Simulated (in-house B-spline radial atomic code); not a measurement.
# Es³⁹⁺: excited configurations

Aim: the energies of several excited configurations of Es³⁹⁺ above a reference configuration, each from its own self-consistent run.

The numbers are computed with in-house B-spline radial atomic code version 1 (Dirac-Hartree-Fock, average of configuration, Fermi nucleus, basis-set limit), except any that are marked as measured or tabulated.

## Step 1: Starting point

```
element       : einsteinium (Z = 99)
charge        : +39
electrons     : 60
configuration : [Kr] 4d10 4f14
Hamiltonian   : Dirac-Coulomb
nucleus       : Fermi, rms radius 5.850 fm
```

The outer shells:

[Kr] 4d10 4f14
```
[Kr] core
4d [↑↓][↑↓][↑↓][↑↓][↑↓]
4f [↑↓][↑↓][↑↓][↑↓][↑↓][↑↓][↑↓]
```

Settings of the run:

```ini
Z = 99
electrons = 60.0
configuration = [Kr] 4d10 4f14
hamiltonian = dirac
method = hf
spin_polarised = False
nucleus = fermi
rms_radius = 5.850476623640732
mass_number = 252
atomic_mass = 252.082979173
speed_of_light = 137.035999084
```

This reference run was done before. Its total energy is -33170.254271 hartree, and its levels are (the highest eight at most):

```
orbital  occupation  energy (eV)  <r> (bohr)
  3d5/2           6     -5745.88      0.1282
  4s1/2           2     -3183.95      0.2811
  4p1/2           2     -2990.40      0.2778
  4p3/2           4     -2618.64      0.3123
  4d3/2           4     -2314.25      0.3045
  4d5/2           6     -2246.23      0.3145
  4f5/2           6     -1848.98      0.2936
  4f7/2           8     -1829.99      0.2982
```

## Step 2: Run with [Kr] 4d9 4f14 7d1

Changes to the settings of step 1:

```diff
@@ -2,3 +2,3 @@
 electrons = 60.0
-configuration = [Kr] 4d10 4f14
+configuration = [Kr] 4d9 4f14 7d1
 hamiltonian = dirac
```

Results of the run (chosen fields of its result record, rounded):

```text
{
  "status": "converged",
  "scf [iteration, energy, orbital gradient]": [
    [1, -32892.8681193, 7.28],
    [2, -33082.889507, 2.54],
    [3, -33104.4223965, 0.858],
    [4, -33107.0009619, 0.291],
    [5, -33107.2851307, 0.0975],
    [6, -33107.3244043, 0.00337],
    [7, -33107.3244397, 7.96e-05],
    [8, -33107.3244397, 1.56e-06],
    [9, -33107.3244397, 1.2e-07]
  ],
  "energy [hartree]": {"total": -33107.3244397, "kinetic": 42444.2515555, "nuclear": -83987.7657866, "coulomb": 8912.78474395, "exact_exchange": -476.594952444},
  "breit [hartree]": {"gaunt": 54.25398, "retardation": -5.625487, "frequency_dependence": -1.42571},
  "qed [hartree]": {"self_energy": 46.84123, "uehling": -13.17482, "wichmann_kroll": 0.7578912},
  "recoil [hartree]": 0.03981292,
  "total_with_corrections [hartree]": -33025.6575343,
  "orbitals [hartree, bohr; first row names the columns]": [
    ["name", "occ", "eps", "<r>"],
    ["1s1/2", 2.0, -5178.6965, 0.012201],
    ["2s1/2", 2.0, -1044.7224, 0.050272],
    ["2p1/2", 2.0, -1011.1556, 0.040286],
    ["2p3/2", 4.0, -806.76266, 0.051465],
    ["3s1/2", 2.0, -310.23476, 0.13107],
    ["3p1/2", 2.0, -294.94025, 0.12262],
    ["3p3/2", 4.0, -246.25229, 0.14238],
    ["3d3/2", 4.0, -222.70408, 0.12247],
    ["3d5/2", 6.0, -213.31142, 0.1282],
    ["4s1/2", 2.0, -118.71699, 0.28036],
    ["4p1/2", 2.0, -111.57881, 0.27702],
    ["4p3/2", 4.0, -97.817858, 0.31113],
    ["4d3/2", 3.6, -86.749673, 0.3029],
    ["4d5/2", 5.4, -84.225899, 0.31269],
    ["4f5/2", 6.0, -69.648773, 0.29137],
    ["4f7/2", 8.0, -68.941441, 0.29589],
    ["7d3/2", 0.4, -20.63684, 1.3883],
    ["7d5/2", 0.6, -20.384073, 1.4063]
  ],
  "sum_r [bohr^k]": {"-1": 848.6296, "1": 13.40005, "2": 5.734315},
  "energy_minus_base [hartree]": 62.9298317,
  "energy_minus_base_with_corrections [hartree]": 62.8566697
}
```

Run time: 1.3 s. Hardware: 1 thread, shared host.

energy_minus_base is the energy less that of the reference run.

Radial density 4πr²n(r) and radial functions P(r) = rR(r):

```csv
r (bohr),4πr²n,4d5/2,7d5/2
0.00140,50.79,0.0001,0.0000
0.00215,79.59,0.0004,0.0001
0.00330,114.9,0.0014,0.0005
0.00507,147.4,0.0047,0.0016
0.00780,160.3,0.0152,0.0052
0.0120,147.0,0.0465,0.0158
0.0184,140.2,0.1316,0.0446
0.0283,176.0,0.3362,0.1132
0.0435,188.7,0.7225,0.2394
0.0669,155.3,1.1725,0.3713
0.103,188.2,1.0952,0.2862
0.158,138.0,-0.1781,-0.1980
0.243,130.7,-1.7981,-0.4761
0.373,79.59,-1.7323,0.3146
0.574,7.446,-0.5392,0.3458
0.882,0.6466,-0.0393,-0.7750
1.36,0.9161,-0.0003,0.9385
2.08,0.2380,0.0000,0.4994
3.20,9.307e-05,0.0000,0.0101
4.92,4.670e-11,0.0000,0.0000
```

Clear maxima of the radial density (full grid of the record): 0.0078, 0.035, 0.10, 0.24, 1.7 bohr.

## Step 3: Run with [Kr] 4d9 4f14 7g1

Changes to the settings of step 2:

```diff
@@ -2,3 +2,3 @@
 electrons = 60.0
-configuration = [Kr] 4d9 4f14 7d1
+configuration = [Kr] 4d9 4f14 7g1
 hamiltonian = dirac
```

Results of the run:

```text
{
  "status": "converged",
  "scf [iteration, energy, orbital gradient]": [
    [1, -32888.9426293, 7.28],
    [2, -33079.7235853, 2.49],
    [3, -33100.9767624, 0.861],
    [4, -33103.5395801, 0.293],
    [5, -33103.8255875, 0.0954],
    [6, -33103.8642842, 0.00341],
    [7, -33103.8643198, 8.43e-05],
    [8, -33103.8643198, 1.73e-06],
    [9, -33103.8643198, 1.25e-07]
  ],
  "energy [hartree]": {"total": -33103.8643198, "kinetic": 42440.4881775, "nuclear": -83977.7337296, "coulomb": 8909.99582996, "exact_exchange": -476.614597601},
  "breit [hartree]": {"gaunt": 54.24413, "retardation": -5.623902, "frequency_dependence": -1.425697},
  "qed [hartree]": {"self_energy": 46.84136, "uehling": -13.17494, "wichmann_kroll": 0.7578982},
  "recoil [hartree]": 0.03981031,
  "total_with_corrections [hartree]": -33022.2056648,
  "orbitals [hartree, bohr; first row names the columns]": [
    ["name", "occ", "eps", "<r>"],
    ["1s1/2", 2.0, -5178.7996, 0.012201],
    ["2s1/2", 2.0, -1044.8155, 0.050271],
    ["2p1/2", 2.0, -1011.2521, 0.040285],
    ["2p3/2", 4.0, -806.85466, 0.051464],
    ["3s1/2", 2.0, -310.29137, 0.13107],
    ["3p1/2", 2.0, -295.00024, 0.12261],
    ["3p3/2", 4.0, -246.30482, 0.14237],
    ["3d3/2", 4.0, -222.76397, 0.12246],
    ["3d5/2", 6.0, -213.36901, 0.12819],
    ["4s1/2", 2.0, -118.74246, 0.28035],
    ["4p1/2", 2.0, -111.60492, 0.277],
    ["4p3/2", 4.0, -97.842881, 0.31112],
    ["4d3/2", 3.6, -86.775119, 0.3029],
    ["4d5/2", 5.4, -84.250943, 0.31269],
    ["4f5/2", 6.0, -69.677341, 0.29134],
    ["4f7/2", 8.0, -68.969611, 0.29587],
    ["7g7/2", 0.44444, -17.035105, 1.4985],
    ["7g9/2", 0.55556, -17.01669, 1.501]
  ],
  "sum_r [bohr^k]": {"-1": 848.5283, "1": 13.50017, "2": 6.102186},
  "energy_minus_base [hartree]": 66.3899516,
  "energy_minus_base_with_corrections [hartree]": 66.3085392
}
```

Run time: 1.5 s. Hardware: 1 thread, shared host.

## Step 4: Run with [Kr] 4d10 4f13 7g1

Changes to the settings of step 3:

```diff
@@ -2,3 +2,3 @@
 electrons = 60.0
-configuration = [Kr] 4d9 4f14 7g1
+configuration = [Kr] 4d10 4f13 7g1
 hamiltonian = dirac
```

Results of the run:

```text
{
  "status": "converged",
  "scf [iteration, energy, orbital gradient]": [
    [1, -32909.8325073, 7.26],
    [2, -33097.1151146, 2.22],
    [3, -33117.1233326, 0.793],
    [4, -33119.5700454, 0.28],
    [5, -33119.8496826, 0.0851],
    [6, -33119.8860187, 0.00261],
    [7, -33119.886039, 7e-05],
    [8, -33119.886039, 1.72e-06],
    [9, -33119.886039, 1.01e-07]
  ],
  "energy [hartree]": {"total": -33119.886039, "kinetic": 42459.4548134, "nuclear": -84011.5680726, "coulomb": 8909.73899214, "exact_exchange": -477.511771962},
  "breit [hartree]": {"gaunt": 54.31482, "retardation": -5.635092, "frequency_dependence": -1.426269},
  "qed [hartree]": {"self_energy": 46.84283, "uehling": -13.17433, "wichmann_kroll": 0.757864},
  "recoil [hartree]": 0.03982303,
  "total_with_corrections [hartree]": -33038.1664,
  "orbitals [hartree, bohr; first row names the columns]": [
    ["name", "occ", "eps", "<r>"],
    ["1s1/2", 2.0, -5178.4503, 0.012201],
    ["2s1/2", 2.0, -1044.583, 0.050277],
    ["2p1/2", 2.0, -1010.9839, 0.04029],
    ["2p3/2", 4.0, -806.63484, 0.051473],
    ["3s1/2", 2.0, -310.35636, 0.13109],
    ["3p1/2", 2.0, -295.04172, 0.12264],
    ["3p3/2", 4.0, -246.37505, 0.1424],
    ["3d3/2", 4.0, -222.799, 0.12236],
    ["3d5/2", 6.0, -213.41697, 0.12807],
    ["4s1/2", 2.0, -118.86578, 0.28027],
    ["4p1/2", 2.0, -111.75212, 0.27692],
    ["4p3/2", 4.0, -97.971761, 0.31097],
    ["4d3/2", 4.0, -86.787642, 0.30292],
    ["4d5/2", 6.0, -84.257568, 0.31273],
    ["4f5/2", 5.5714, -69.809419, 0.29105],
    ["4f7/2", 7.4286, -69.099094, 0.29558],
    ["7g7/2", 0.44444, -17.036484, 1.4983],
    ["7g9/2", 0.55556, -17.01799, 1.5008]
  ],
  "sum_r [bohr^k]": {"-1": 848.87, "1": 13.50966, "2": 6.107948},
  "energy_minus_base [hartree]": 50.3682323,
  "energy_minus_base_with_corrections [hartree]": 50.347804
}
```

It took 1.5 s on 1 thread, shared host.

## Step 5: Configuration [Kr] 4d10 4f13 7d1

Changes to the settings of step 4:

```diff
@@ -2,3 +2,3 @@
 electrons = 60.0
-configuration = [Kr] 4d10 4f13 7g1
+configuration = [Kr] 4d10 4f13 7d1
 hamiltonian = dirac
```

Results of the run:

```text
{
  "status": "converged",
  "scf [iteration, energy, orbital gradient]": [
    [1, -32913.7570022, 7.26],
    [2, -33100.0205456, 2.25],
    [3, -33120.5536097, 0.803],
    [4, -33123.0342883, 0.281],
    [5, -33123.3117452, 0.0853],
    [6, -33123.3491662, 0.00272],
    [7, -33123.3491869, 6.78e-05],
    [8, -33123.3491869, 1.45e-06],
    [9, -33123.3491869, 8.77e-08]
  ],
  "energy [hartree]": {"total": -33123.3491869, "kinetic": 42463.2205142, "nuclear": -84021.5993825, "coulomb": 8912.52514063, "exact_exchange": -477.495459165},
  "breit [hartree]": {"gaunt": 54.32479, "retardation": -5.636706, "frequency_dependence": -1.426282},
  "qed [hartree]": {"self_energy": 46.8427, "uehling": -13.17421, "wichmann_kroll": 0.757857},
  "recoil [hartree]": 0.0398246,
  "total_with_corrections [hartree]": -33041.6212107,
  "orbitals [hartree, bohr; first row names the columns]": [
    ["name", "occ", "eps", "<r>"],
    ["1s1/2", 2.0, -5178.3472, 0.012201],
    ["2s1/2", 2.0, -1044.4899, 0.050278],
    ["2p1/2", 2.0, -1010.8874, 0.040291],
    ["2p3/2", 4.0, -806.54283, 0.051474],
    ["3s1/2", 2.0, -310.29978, 0.1311],
    ["3p1/2", 2.0, -294.98177, 0.12265],
    ["3p3/2", 4.0, -246.32257, 0.14241],
    ["3d3/2", 4.0, -222.73914, 0.12237],
    ["3d5/2", 6.0, -213.35943, 0.12809],
    ["4s1/2", 2.0, -118.84039, 0.28028],
    ["4p1/2", 2.0, -111.7261, 0.27694],
    ["4p3/2", 4.0, -97.946815, 0.31098],
    ["4d3/2", 4.0, -86.762267, 0.30293],
    ["4d5/2", 6.0, -84.232596, 0.31274],
    ["4f5/2", 5.5714, -69.780925, 0.29108],
    ["4f7/2", 7.4286, -69.070999, 0.2956],
    ["7d3/2", 0.4, -20.641218, 1.388],
    ["7d5/2", 0.6, -20.388422, 1.406]
  ],
  "sum_r [bohr^k]": {"-1": 848.9713, "1": 13.4095, "2": 5.73986},
  "energy_minus_base [hartree]": 46.9050845,
  "energy_minus_base_with_corrections [hartree]": 46.8929933
}
```

Wall time 1.3 s (1 thread, shared host).

## Step 6: [Kr] 4d10 4f13 8s1

Changes to the settings of step 5:

```diff
@@ -2,3 +2,3 @@
 electrons = 60.0
-configuration = [Kr] 4d10 4f13 7d1
+configuration = [Kr] 4d10 4f13 8s1
 hamiltonian = dirac
```

Results of the run:

```text
{
  "status": "converged",
  "scf [iteration, energy, orbital gradient]": [
    [1, -32910.5849636, 7.26],
    [2, -33097.7450273, 2.22],
    [3, -33117.6776498, 0.793],
    [4, -33120.1155115, 0.281],
    [5, -33120.3946455, 0.0849],
    [6, -33120.4307792, 0.00255],
    [7, -33120.4307981, 6.38e-05],
    [8, -33120.4307981, 1.57e-06],
    [9, -33120.4307981, 8.96e-08]
  ],
  "energy [hartree]": {"total": -33120.4307981, "kinetic": 42462.9359854, "nuclear": -84008.7735567, "coulomb": 8902.86817023, "exact_exchange": -477.461397004},
  "breit [hartree]": {"gaunt": 54.3255, "retardation": -5.636243, "frequency_dependence": -1.426082},
  "qed [hartree]": {"self_energy": 46.85393, "uehling": -13.17755, "wichmann_kroll": 0.7580361},
  "recoil [hartree]": 0.0398314,
  "total_with_corrections [hartree]": -33038.6933732,
  "orbitals [hartree, bohr; first row names the columns]": [
    ["name", "occ", "eps", "<r>"],
    ["1s1/2", 2.0, -5178.5166, 0.012201],
    ["2s1/2", 2.0, -1044.6752, 0.050278],
    ["2p1/2", 2.0, -1011.0682, 0.040291],
    ["2p3/2", 4.0, -806.72465, 0.051474],
    ["3s1/2", 2.0, -310.47432, 0.13109],
    ["3p1/2", 2.0, -295.15394, 0.12265],
    ["3p3/2", 4.0, -246.49191, 0.14241],
    ["3d3/2", 4.0, -222.91056, 0.12237],
    ["3d5/2", 6.0, -213.52998, 0.12808],
    ["4s1/2", 2.0, -118.99997, 0.28025],
    ["4p1/2", 2.0, -111.8817, 0.27691],
    ["4p3/2", 4.0, -98.09983, 0.31095],
    ["4d3/2", 4.0, -86.913729, 0.3029],
    ["4d5/2", 6.0, -84.383279, 0.3127],
    ["4f5/2", 5.5714, -69.934437, 0.29101],
    ["4f7/2", 7.4286, -69.224132, 0.29554],
    ["8s1/2", 1.0, -17.570761, 1.7129]
  ],
  "sum_r [bohr^k]": {"-1": 848.8419, "1": 13.72205, "2": 6.811493},
  "energy_minus_base [hartree]": 49.8234733,
  "energy_minus_base_with_corrections [hartree]": 49.8208308
}
```

Wall time 1.2 s (1 thread, shared host).

## Step 7: Energies above the reference

| net move | configuration | energy above the reference (eV) | with Breit, QED, recoil (eV) | largest <r> (bohr) |
| --- | --- | --- | --- | --- |
| 4f → 7d | [Kr] 4d10 4f13 7d1 | 1276.35 | 1276.02 | 1.41 |
| 4f → 8s | [Kr] 4d10 4f13 8s1 | 1355.77 | 1355.69 | 1.71 |
| 4f → 7g | [Kr] 4d10 4f13 7g1 | 1370.59 | 1370.03 | 1.50 |
| 4d → 7d | [Kr] 4d9 4f14 7d1 | 1712.41 | 1710.42 | 1.41 |
| 4d → 7g | [Kr] 4d9 4f14 7g1 | 1806.56 | 1804.35 | 1.50 |

Quantum defects of the promoted electron, δ = n − ζ/√(−2ε) with ζ = 40 and ε its orbital energy in hartree:

| promotion | δ |
| --- | --- |
| 4f → 7d | 0.751 |
| 4f → 8s | 1.252 |
| 4f → 7g | 0.145 |
| 4d → 7d | 0.751 |
| 4d → 7g | 0.145 |

The lowest of them is 4f → 7d at 1276.35 eV and the highest 4d → 7g at 1806.56 eV. Two partly filled shells share a symmetry and can mix in the average, which may lower the energy, for: 4d → 7d. These are averages over configurations, without correlation, not spectroscopic levels.
